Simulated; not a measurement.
# SiSb3: one candidate structure, part 2 of 4

Aim: relax SiSb3 from this start, anti-K3N type (P6_3/mcm, No. 193), and see where it ends.

DFT PBE, scalar-relativistic, plane waves, PAW. Earlier steps stand in the parts before.

### 3 Coarse relaxation (candidate A)

input.yaml

```yaml
crystal:
  lattice:
    - [6.8023091141, 0.0, 0.0]
    - [-3.4011545571, 5.8909724972, 0.0]
    - [0.0, 0.0, 6.6226108754]
  atoms:
    - { symbol: Si, position: [0.0, 0.0, 0.0] }
    - { symbol: Si, position: [0.0, 0.0, 0.5] }
    - { symbol: Sb, position: [0.26, 0.0, 0.25] }
    - { symbol: Sb, position: [0.26, 0.26, 0.75] }
    - { symbol: Sb, position: [0.0, 0.26, 0.25] }
    - { symbol: Sb, position: [0.74, 0.0, 0.75] }
    - { symbol: Sb, position: [0.74, 0.74, 0.25] }
    - { symbol: Sb, position: [0.0, 0.74, 0.75] }
basis:
  ecutwfc: 420
kpoints:
  mp_grid: { grid: [3, 3, 4] }
hamiltonian:
  xc: pbe
scf:
  occupations: { method: gaussian, width: 0.1 }
  lower_state_search: "off"
output:
  forces: true
  stress: true
  eigenvalues: true
relax:
  adjacent_minimum: "off"
  f_tol: 0.04
  max_steps: 70
  cell: { stress_tol: 0.4 }
```

The run is started by

```bash
$ dft run input.yaml --threads 1 --pin off --max-ram 2560MiB --backend cpu --events-out ev --progress --plain --runs-dir out
```

Log:

```text
Warning: RAYON_NUM_THREADS=1 ignored (pool sized by the plan → 1); use --threads N
Engine: dft, x86_64-unknown-linux-gnu
Pseudopotentials: kind: paw
Pseudopotential: Si, paw, valence charge 4, recommended cutoff 420 eV (normal), Si.paw
Pseudopotential: Sb, paw, valence charge 15, recommended cutoff 420 eV (normal), Sb.paw
Functional definition: PBE
  parameter kappa = 0.804
  parameter beta = 0.06672455060314922
  exchange = pbe_x(kappa = kappa, mu = beta*pi^2/3)
  correlation = pbe_c(beta = beta)
Crystal: 8 atoms, lattice volume = 265.383 Å³
Basis set: ecut = 420 eV, 5195 PW (Γ), exchange–correlation on 96×96×90 points (8 copies of the dense FFT grid, shifted against one another)
Bands: 59, of which v1, the nominal top of the filled ones, is band 49 counted from 1 (48 counted from 0)
Symmetry: 24 space group operations
Space group: P63/mcm (ITA 193), of the structure as read, at distance tolerance 6.4e-5 Å
k-points: 9 of 36
Non-local potential: Si, projectors of the file, l = 0: 2, l = 1: 2, l = 2: 2
Non-local potential: Sb, projectors of the file, l = 0: 2, l = 1: 2, l = 2: 2, l = 3: 2
PAW form: soft (Blöchl's): semilocal exchange-correlation on the pseudo side does not see the compensation charge
PAW one-centre angular grid: Si, 110 points (default); XC on 64 Gauss nodes
PAW one-centre angular grid: Sb, 590 points (default); XC on 64 Gauss nodes
Initial density: superposition of atomic densities (neutral atoms: chi_scale 0, normalization atom), corrected by the library's trained network
Initial wavefunctions: pseudopotential atomic-orbital guess
Functional: x = pbe(κ = 0.804, μ = 0.2195149727645171), c = pbe(β = 0.06672455060314922)
SCF iter   1: F=—  HF=-40169.422278 eV  |F-HF|=—  |Δ(HF+E_count)|=         —  Δρ=6.28e-3  dr2=4.63e-1  ethr=1.77e-3  ⟨swp⟩=9.6  Hψ=2472  notcnv=0
preconditioner: auto → LDOS  [metal: Δε(μ)=0.064 eV  Ē_g=7.657 eV  σ=0.100 eV  W_gap=0.34  n_scr=58 (ndim 8)  ℏωp=14.1 eV  f_vac=0.078  D(μ)=9.53/eV (n_scr^D=70)  β→1.0]
SCF iter   2: F=—  HF=-40169.343611 eV  |F-HF|=—  |Δ(HF+E_count)|=   7.87e-2  Δρ=5.25e-3  dr2=9.59e-2  ethr=4.72e-4  ⟨swp⟩=3.0  Hψ=1154  notcnv=0  defer=30
SCF iter   3: F=—  HF=-40169.326171 eV  |F-HF|=—  |Δ(HF+E_count)|=   1.74e-2  Δρ=2.05e-3  dr2=3.17e-2  ethr=9.78e-5  ⟨swp⟩=2.0  Hψ=1002  notcnv=0  defer=30
SCF iter   4: F=—  HF=-40169.320263 eV  |F-HF|=—  |Δ(HF+E_count)|=   5.91e-3  Δρ=6.47e-4  dr2=5.34e-3  ethr=3.24e-5  ⟨swp⟩=3.0  Hψ=972  notcnv=0  defer=30
SCF iter   5: F=—  HF=-40169.319128 eV  |F-HF|=—  |Δ(HF+E_count)|=   1.13e-3  Δρ=1.58e-4  dr2=2.70e-4  ethr=5.45e-6  ⟨swp⟩=2.0  Hψ=615  notcnv=0  defer=30
SCF iter   6: F=—  HF=-40169.319092 eV  |F-HF|=—  |Δ(HF+E_count)|=   3.60e-5  Δρ=2.42e-5  dr2=3.32e-6  ethr=2.76e-7  ⟨swp⟩=2.3  Hψ=760  notcnv=0  defer=30
SCF iter   7: F=—  HF=-40169.319032 eV  |F-HF|=—  |Δ(HF+E_count)|=   5.99e-5  Δρ=4.73e-6  dr2=6.96e-8  ethr=1.02e-10  ⟨swp⟩=11.7  Hψ=2907  notcnv=0
SCF iter   8: F=-40169.319033 eV  HF=-40169.319033 eV  |F-HF|=1.46e-9  |Δ(HF+E_count)|=   5.28e-8  Δρ=9.96e-7  dr2=2.44e-9  ethr=7.10e-11  ⟨swp⟩=2.6  Hψ=1725  notcnv=0
SCF 1 converged in 8 iterations: F = -40169.319033 eV  dr2 = 2.44e-9
relax step   1: F+E_penalty+E_count = -40169.31903255 eV  Δ(F+E_penalty+E_count) = +0.000e0 eV  max|allowed force component| = 4.208e0 eV/Å  Δτ_max = 0.0000 Å  P = +14.219 GPa  Ω = 265.383 Å³  (8 SCF iters, dr2 threshold 1.00e-7 eV, accepted)
Crystal: 8 atoms, lattice volume = 281.131 Å³
Basis set: ecut = 420 eV, 5507 PW (Γ), exchange–correlation on 96×96×90 points (8 copies of the dense FFT grid, shifted against one another)
Initial density: handed on by an earlier stage of this run
Initial wavefunctions: those handed on with the density
iter 1 solved again at ethr=7.29e-4 eV; its pass at ethr=3.10e-3 eV (dr2=7.15e-1 eV) is discarded
SCF iter   1: F=—  HF=-40172.884364 eV  |F-HF|=—  |Δ(HF+E_count)|=         —  Δρ=1.02e-2  dr2=7.32e-1  ethr=7.29e-4  ⟨swp⟩=1.0  Hψ=2733  notcnv=0
preconditioner: auto → LDOS  [metal: Δε(μ)=0.097 eV  Ē_g=6.886 eV  σ=0.100 eV  W_gap=0.49  n_scr=58 (ndim 8)  ℏωp=13.7 eV  f_vac=0.031  D(μ)=10.57/eV (n_scr^D=82)  β→1.0]
SCF iter   2: F=—  HF=-40172.737977 eV  |F-HF|=—  |Δ(HF+E_count)|=   1.46e-1  Δρ=3.92e-3  dr2=4.61e-2  ethr=7.29e-4  ⟨swp⟩=3.6  Hψ=927  notcnv=0  defer=1
SCF iter   3: F=—  HF=-40172.740848 eV  |F-HF|=—  |Δ(HF+E_count)|=   2.87e-3  Δρ=1.36e-3  dr2=1.28e-2  ethr=4.71e-5  ⟨swp⟩=2.1  Hψ=1103  notcnv=0  defer=26
SCF iter   4: F=—  HF=-40172.738666 eV  |F-HF|=—  |Δ(HF+E_count)|=   2.18e-3  Δρ=4.60e-4  dr2=1.17e-3  ethr=1.30e-5  ⟨swp⟩=2.0  Hψ=947  notcnv=0  defer=26
SCF iter   5: F=—  HF=-40172.738406 eV  |F-HF|=—  |Δ(HF+E_count)|=   2.60e-4  Δρ=1.05e-4  dr2=7.69e-5  ethr=1.19e-6  ⟨swp⟩=3.0  Hψ=1038  notcnv=0  defer=26
SCF iter   6: F=—  HF=-40172.738343 eV  |F-HF|=—  |Δ(HF+E_count)|=   6.27e-5  Δρ=3.30e-5  dr2=5.14e-6  ethr=7.85e-8  ⟨swp⟩=2.0  Hψ=631  notcnv=0  defer=26
SCF iter   7: F=-40172.738344 eV  HF=-40172.738345 eV  |F-HF|=1.13e-7  |Δ(HF+E_count)|=   1.05e-6  Δρ=1.06e-5  dr2=2.34e-7  ethr=8.16e-10  ⟨swp⟩=13.3  Hψ=2535  notcnv=0
the search or the solves at the SCF's close seem to have found levels that the self-consistency loop had missed (the run counts 1). By its estimate they hold under 1e-12 electrons; where the run keeps them, the occupations were computed again with them
SCF 2 converged in 7 iterations: F = -40172.738344 eV  dr2 = 2.34e-7
relax step   2: F+E_penalty+E_count = -40172.73834441 eV  Δ(F+E_penalty+E_count) = -3.419e0 eV  max|allowed force component| = 7.662e-1 eV/Å  Δτ_max = 0.1948 Å  P = +0.562 GPa  Ω = 281.131 Å³  energy of the carried Pulay correction = -3.016e-3 eV  (7 SCF iters, dr2 threshold 8.00e-7 eV, accepted)
Crystal: 8 atoms, lattice volume = 262.065 Å³
Basis set: ecut = 420 eV, 5087 PW (Γ), exchange–correlation on 96×96×90 points (8 copies of the dense FFT grid, shifted against one another)
iter 1 solved again at ethr=3.67e-5 eV; its pass at ethr=3.10e-3 eV (dr2=3.59e-2 eV) is discarded
SCF iter   1: F=—  HF=-40173.693622 eV  |F-HF|=—  |Δ(HF+E_count)|=         —  Δρ=3.64e-3  dr2=3.52e-2  ethr=3.67e-5  ⟨swp⟩=1.4  Hψ=2845  notcnv=0
preconditioner: auto → LDOS  [insulator: Δε(μ)=0.120 eV  Ē_g=6.938 eV  σ=0.100 eV  W_gap=0.58  n_scr=58 (ndim 8)  ℏωp=14.1 eV  f_vac=0.010  D(μ)=5.30/eV (n_scr^D=22)  ε∞_Penn≈5.2  β→1.0]
SCF iter   2: F=—  HF=-40173.692368 eV  |F-HF|=—  |Δ(HF+E_count)|=   1.25e-3  Δρ=1.86e-3  dr2=1.27e-2  ethr=3.59e-5  ⟨swp⟩=2.0  Hψ=1028  notcnv=0
SCF iter   3: F=—  HF=-40173.689666 eV  |F-HF|=—  |Δ(HF+E_count)|=   2.70e-3  Δρ=6.47e-4  dr2=1.94e-3  ethr=1.29e-5  ⟨swp⟩=2.0  Hψ=975  notcnv=0
SCF iter   4: F=—  HF=-40173.689334 eV  |F-HF|=—  |Δ(HF+E_count)|=   3.33e-4  Δρ=1.61e-4  dr2=9.89e-5  ethr=1.98e-6  ⟨swp⟩=3.0  Hψ=1009  notcnv=0
SCF iter   5: F=—  HF=-40173.689283 eV  |F-HF|=—  |Δ(HF+E_count)|=   5.11e-5  Δρ=3.10e-5  dr2=7.06e-6  ethr=1.01e-7  ⟨swp⟩=3.0  Hψ=1015  notcnv=0
SCF iter   6: F=-40173.689283 eV  HF=-40173.689283 eV  |F-HF|=3.60e-8  |Δ(HF+E_count)|=   8.50e-7  Δρ=9.01e-6  dr2=2.59e-7  ethr=8.16e-10  ⟨swp⟩=6.7  Hψ=2297  notcnv=0
SCF 3 converged in 6 iterations: F = -40173.689283 eV  dr2 = 2.59e-7
relax step   3: F+E_penalty+E_count = -40173.68928334 eV  Δ(F+E_penalty+E_count) = -9.509e-1 eV  max|allowed force component| = 6.674e-1 eV/Å  Δτ_max = 0.1047 Å  P = -0.389 GPa  Ω = 262.065 Å³  energy of the carried Pulay correction = +6.583e-4 eV  (6 SCF iters, dr2 threshold 8.00e-7 eV, accepted)
[... from here on, the SCF cycles and remarks between the steps are left out ...]
relax step   4: F+E_penalty+E_count = -40174.56610926 eV  Δ(F+E_penalty+E_count) = -8.768e-1 eV  max|allowed force component| = 7.701e-1 eV/Å  Δτ_max = 0.1381 Å  P = -0.639 GPa  Ω = 238.710 Å³  energy of the carried Pulay correction = +5.538e-3 eV  (6 SCF iters, dr2 threshold 8.00e-7 eV, accepted)
relax step   5: F+E_penalty+E_count = -40175.61359668 eV  Δ(F+E_penalty+E_count) = -1.047e0 eV  max|allowed force component| = 7.329e-1 eV/Å  Δτ_max = 0.1839 Å  P = +0.015 GPa  Ω = 213.426 Å³  energy of the carried Pulay correction = +1.136e-2 eV  (6 SCF iters, dr2 threshold 8.00e-7 eV, accepted)
relax step   6: F+E_penalty+E_count = -40175.88916125 eV  Δ(F+E_penalty+E_count) = -2.756e-1 eV  max|allowed force component| = 7.843e-3 eV/Å  Δτ_max = 0.1602 Å  P = +5.576 GPa  Ω = 192.800 Å³  energy of the carried Pulay correction = +1.659e-2 eV  (6 SCF iters, dr2 threshold 8.00e-7 eV, accepted)
relax step   7: F+E_penalty+E_count = -40176.06210646 eV  Δ(F+E_penalty+E_count) = -1.729e-1 eV  max|allowed force component| = 1.549e-2 eV/Å  Δτ_max = 0.0304 Å  P = -2.301 GPa  Ω = 218.439 Å³  energy of the carried Pulay correction = +1.016e-2 eV  (6 SCF iters, dr2 threshold 8.00e-7 eV, accepted)
relax step   8: F+E_penalty+E_count = -40176.13005882 eV  Δ(F+E_penalty+E_count) = -6.795e-2 eV  max|allowed force component| = 4.818e-2 eV/Å  Δτ_max = 0.0507 Å  P = +0.460 GPa  Ω = 204.638 Å³  energy of the carried Pulay correction = +1.353e-2 eV  (5 SCF iters, dr2 threshold 8.00e-7 eV, accepted)
relax step   9: F+E_penalty+E_count = -40176.14246680 eV  Δ(F+E_penalty+E_count) = -1.241e-2 eV  max|allowed force component| = 4.730e-2 eV/Å  Δτ_max = 0.0381 Å  P = +0.286 GPa  Ω = 207.211 Å³  energy of the carried Pulay correction = +1.289e-2 eV  (4 SCF iters, dr2 threshold 8.00e-7 eV, accepted)
relax step  10: F+E_penalty+E_count = -40176.14661888 eV  Δ(F+E_penalty+E_count) = -4.152e-3 eV  max|allowed force component| = 1.374e-2 eV/Å  Δτ_max = 0.0122 Å  P = +0.016 GPa  Ω = 207.558 Å³  energy of the carried Pulay correction = +1.280e-2 eV  (4 SCF iters, dr2 threshold 5.71e-7 eV, accepted)
Basis set: ecut = 420 eV, 4153 PW (Γ), exchange–correlation on 80×80×100 points (8 copies of the dense FFT grid, shifted against one another)
Initial wavefunctions: pseudopotential atomic-orbital guess (no wavefunctions were taken with the density)
iter 1 solved again at ethr=6.32e-7 eV; its pass at ethr=3.10e-3 eV (dr2=6.20e-4 eV) is discarded
SCF iter   1: F=—  HF=-40176.143589 eV  |F-HF|=—  |Δ(HF+E_count)|=         —  Δρ=1.65e-4  dr2=5.91e-6  ethr=6.32e-7  ⟨swp⟩=3.0  Hψ=3339  notcnv=0
preconditioner: auto → Resta (q_TF=auto, 2.408 Å⁻¹)  ε∞=5.5  [insulator: Δε(μ)=0.211 eV  Ē_g=7.505 eV  σ=0.100 eV  W_gap=0.69  n_scr=52 (ndim 8)  ℏωp=15.9 eV  f_vac=0.000  D(μ)=5.33/eV (n_scr^D=34)  ε∞_Penn≈5.5]
SCF iter   2: F=—  HF=-40176.143590 eV  |F-HF|=—  |Δ(HF+E_count)|=   1.27e-6  Δρ=8.82e-5  dr2=1.77e-6  ethr=6.03e-9  ⟨swp⟩=2.1  Hψ=751  notcnv=0
SCF iter   3: F=—  HF=-40176.143602 eV  |F-HF|=—  |Δ(HF+E_count)|=   1.16e-5  Δρ=5.33e-6  dr2=2.05e-8  ethr=1.81e-9  ⟨swp⟩=2.0  Hψ=976  notcnv=0
SCF iter   4: F=-40176.143602 eV  HF=-40176.143602 eV  |F-HF|=2.99e-9  |Δ(HF+E_count)|=   3.48e-8  Δρ=2.01e-6  dr2=4.43e-9  ethr=5.22e-12  ⟨swp⟩=8.3  Hψ=2149  notcnv=0
SCF 11 converged in 4 iterations: F = -40176.143602 eV  dr2 = 4.43e-9
relax step  11: F+E_penalty+E_count = -40176.14360209 eV  Δ(F+E_penalty+E_count) = +3.017e-3 eV  max|allowed force component| = 1.391e-2 eV/Å  Δτ_max = 0.0000 Å  P = +0.015 GPa  Ω = 207.558 Å³  stress off target by 1.81e-2 GPa  SCF on the basis re-selected at this cell (its energy is not comparable with the rows above)  (4 SCF iters)
basis re-selected at this cell: Δ(F+E_penalty+E_count) = +3.017e-3 eV, ΔP = -0.001 GPa vs the last step (what re-selecting the basis moved, of the pressure what is left beyond the Pulay correction that the steps carried, after the strain that the cell walked since its last selection, with what the two solves' SCF thresholds leave and, on support functions, any second-order correction that the steps lacked; it is no measure of the basis error at this ecutwfc). The dense FFT grid was sized anew with the basis: this SCF ran on 40×40×50 points, the steps before it on 48×48×45, so part of this shift can come from that change (see relax.cell in the input reference). This SCF's stress stands 1.81e-2 GPa from its target on what of the cell is left free (relax.cell.stress_tol is 4.00e-1 GPa) and its largest allowed force component is 1.39e-2 eV/Å (relax.f_tol is 4.00e-2 eV/Å): within both
SCF converged after 4 iterations
Free energy (F): -40176.143602 eV
Harris-Foulkes:  -40176.143602 eV  (|F-HF|=2.99e-9)
Internal energy: -40176.116945 eV  (E = F + TS)
E sigma→0 (E₀):  -40176.130274 eV
Entropy (-TS):   -0.026657 eV (-3.332 meV/atom)
Fermi energy:    10.092766 eV
--- Per-component energies (eV) ---
  E_band       = -956.559311
  E_kinetic    = 1319.065937
  E_local      = -9685.540838  (includes V_loc(G=0)·N_el)
  E_nonlocal   = 2224.615649
  E_hartree    = 4413.757231
  E_xc         = -940.370434
  E_vxc        = -670.272104  (∫ρ·V_xc dr)
  E_paw        = -28477.379735  (= ΣΔE_a)
  E_vpaw       = -2971.942740  (= ΣTr[D̂ρ^β])
  E_aug_tail   = 0.000005  (compensation charges beyond the density's cutoff)
  E_ewald      = -9030.264760
  E_smearing   = -0.026657  (= −TS)
  E_closure    = -0.000000  (closes the sum)
  Σ components = -40176.143602   (vs F -40176.143602, Δ=0.00e0)
--- Forces (eV/Å), atoms counted from 1 ---
  atom   1  Si    -0.00000000     0.00000000     0.00000000
  atom   2  Si    -0.00000000     0.00000000     0.00000000
  atom   3  Sb     0.01390872     0.00000000     0.00000000
  atom   4  Sb     0.00695436     0.01204530     0.00000000
  atom   5  Sb    -0.00695436     0.01204530     0.00000000
  atom   6  Sb    -0.01390872    -0.00000000     0.00000000
  atom   7  Sb    -0.00695436    -0.01204530     0.00000000
  atom   8  Sb     0.00695436    -0.01204530     0.00000000
  max |Σ_I F_I| component: 6.94e-18 eV/Å
--- Stress (GPa, compression-positive) ---
        0.018058      -0.000000       0.000000
       -0.000000       0.018058       0.000000
        0.000000       0.000000       0.008684
  P = ⅓ Tr σ = 0.0149 GPa (0.149 kbar)
--- Band table (eV; the first three rows and the last of 9) ---
  k-point 0: bands = ["-19.0933", "-19.0933", "-19.0932", "-19.0932", "-19.0857", "-19.0801", "-19.0524", "-19.0453", "-19.0305", "-19.0305", "-19.0300", "-19.0300", "-19.0287", "-19.0282", "-19.0191", "-19.0191", "-19.0174", "-19.0174", "-18.9904", "-18.9868", "-18.9857", "-18.9786", "-18.9783", "-18.9783", "-18.9765", "-18.9765", "-18.9597", "-18.9597", "-18.9544", "-18.9544", "-2.6749", "-1.2765", "1.8926", "2.2955", "2.2955", "2.3775", "2.3775", "3.2216", "5.6327", "6.1794", "6.1794", "6.1997", "6.4449", "6.8004", "6.8004", "7.7691", "7.7691", "8.2111", "8.3934", "9.3237", "9.3237", "11.6006", "13.5699", "13.7392", "13.7655", "13.7655", "14.9009", "14.9009", "15.0954"]
  k-point 1: bands = ["-19.0933", "-19.0933", "-19.0932", "-19.0932", "-19.0848", "-19.0809", "-19.0514", "-19.0464", "-19.0304", "-19.0304", "-19.0301", "-19.0301", "-19.0286", "-19.0282", "-19.0189", "-19.0189", "-19.0177", "-19.0177", "-18.9900", "-18.9878", "-18.9842", "-18.9795", "-18.9782", "-18.9782", "-18.9769", "-18.9769", "-18.9587", "-18.9587", "-18.9550", "-18.9550", "-2.5336", "-1.5903", "2.3243", "2.3243", "2.3586", "2.3832", "2.3832", "3.2397", "5.7333", "5.9224", "6.0418", "6.0418", "6.3027", "6.3093", "6.3093", "7.2778", "8.6136", "8.6136", "8.9651", "9.7080", "9.7080", "12.2062", "12.9857", "12.9857", "13.4275", "13.9388", "13.9388", "14.0376", "15.0918"]
  k-point 2: bands = ["-19.0933", "-19.0933", "-19.0933", "-19.0933", "-19.0828", "-19.0828", "-19.0489", "-19.0489", "-19.0302", "-19.0302", "-19.0302", "-19.0302", "-19.0284", "-19.0284", "-19.0184", "-19.0184", "-19.0184", "-19.0184", "-18.9890", "-18.9890", "-18.9817", "-18.9817", "-18.9776", "-18.9776", "-18.9776", "-18.9776", "-18.9566", "-18.9566", "-18.9566", "-18.9566", "-2.1340", "-2.1340", "2.3715", "2.3715", "2.3715", "2.3715", "3.0610", "3.0610", "5.9718", "5.9718", "5.9718", "5.9718", "5.9980", "5.9980", "6.0542", "6.0542", "9.7487", "9.7487", "9.7487", "9.7487", "10.5122", "10.5122", "12.6361", "12.6361", "12.6361", "12.6361", "15.2432", "15.2432", "15.2432"]
  k-point 8: bands = ["-19.1250", "-19.1250", "-19.1250", "-19.1250", "-19.0804", "-19.0804", "-19.0435", "-19.0435", "-19.0345", "-19.0345", "-19.0345", "-19.0345", "-19.0068", "-19.0068", "-18.9936", "-18.9936", "-18.9913", "-18.9913", "-18.9913", "-18.9913", "-18.9772", "-18.9772", "-18.9772", "-18.9772", "-18.9715", "-18.9715", "-18.9715", "-18.9715", "-18.9581", "-18.9581", "-0.4032", "-0.4032", "-0.0262", "-0.0262", "-0.0262", "-0.0262", "4.3986", "4.3986", "6.7853", "6.7853", "6.7853", "6.7853", "7.0646", "7.0646", "8.0124", "8.0124", "8.0124", "8.0124", "11.6711", "11.6711", "11.6711", "11.6711", "12.2205", "12.2205", "12.7597", "12.7597", "14.1155", "14.1155", "14.1309"]
--- Relaxed structure (10 steps of the walk, 10 accepted, 1 SCFs on fresh bases) ---
  F+E_penalty+E_count = -40176.14360209 eV   max|allowed force component| = 1.391e-2 eV/Å   (the final SCF, on the basis selected at the relaxed cell)
  cell:  # Å, volume = 207.5582 Å³
    - [5.7154723213976855, 2.4255289145212277e-11, 0.0]
    - [-2.8577361607198486, 4.9497442249450865, 0.0]
    - [0.0, 0.0, 7.336770790586326]
  atoms:
    - { symbol: Si, position: [-1.1225777022890948e-18, 1.3251217257683991e-18, 7.9973101948935e-35] }
    - { symbol: Si, position: [-1.1225777022890944e-18, 1.3251217257683991e-18, 0.49999999999999994] }
    - { symbol: Sb, position: [0.37407100749356914, -5.624534603888734e-18, 0.24999999999999997] }
    - { symbol: Sb, position: [0.37407100749356914, 0.3740710074935691, 0.75] }
    - { symbol: Sb, position: [-5.551115123125783e-17, 0.37407100749356914, 0.24999999999999997] }
    - { symbol: Sb, position: [0.6259289925064307, 8.274778056224209e-18, 0.75] }
    - { symbol: Sb, position: [0.6259289925064309, 0.6259289925064309, 0.24999999999999997] }
    - { symbol: Sb, position: [-1.1102230246251565e-16, 0.625928992506431, 0.75] }
```

Wall time 53 s (1 thread of Intel Xeon 6975P-C (Granite Rapids), shared host); peak memory 0.59 GiB.

The steps of the relaxation:

| step | energy from step 1 (eV/cell) | largest force component (eV/Å) | pressure (GPa) | volume (Å³) |
| --- | --- | --- | --- | --- |
| 1 | 0.0000 | 4.2083 | 14.22 | 265.38 |
| 2 | -3.4193 | 0.7662 | 0.56 | 281.13 |
| 3 | -4.3702 | 0.6674 | -0.39 | 262.07 |
| 4 | -5.2471 | 0.7701 | -0.64 | 238.71 |
| 5 | -6.2946 | 0.7329 | 0.01 | 213.43 |
| 6 | -6.5701 | 0.0078 | 5.58 | 192.80 |
| 7 | -6.7431 | 0.0155 | -2.30 | 218.44 |
| 8 | -6.8110 | 0.0482 | 0.46 | 204.64 |
| 9 | -6.8234 | 0.0473 | 0.29 | 207.21 |
| 10 | -6.8276 | 0.0137 | 0.02 | 207.56 |
| 11 | -6.8246 | 0.0139 | 0.01 | 207.56 |

Step 1 is the start. Step 11 repeats the geometry before it on a plane-wave basis chosen anew for that cell, so its energy need not be comparable with the rows above.

|  | before | after | change |
| --- | --- | --- | --- |
| a (Å) | 6.802 | 5.715 | -16.0 % |
| b (Å) | 6.802 | 5.715 | -16.0 % |
| c (Å) | 6.623 | 7.337 | +10.8 % |
| volume (Å³/atom) | 33.17 | 25.94 | -21.8 % |
| shortest distance (Å) | 2.423 | 2.817 | +16.3 % |
| space group (0.01 Å) | P6_3/mcm | P6_3/mcm | same |

The run keeps the 24 symmetry operations of the start, so it could not have lowered the symmetry.

(Continued in part 3 of 4.)
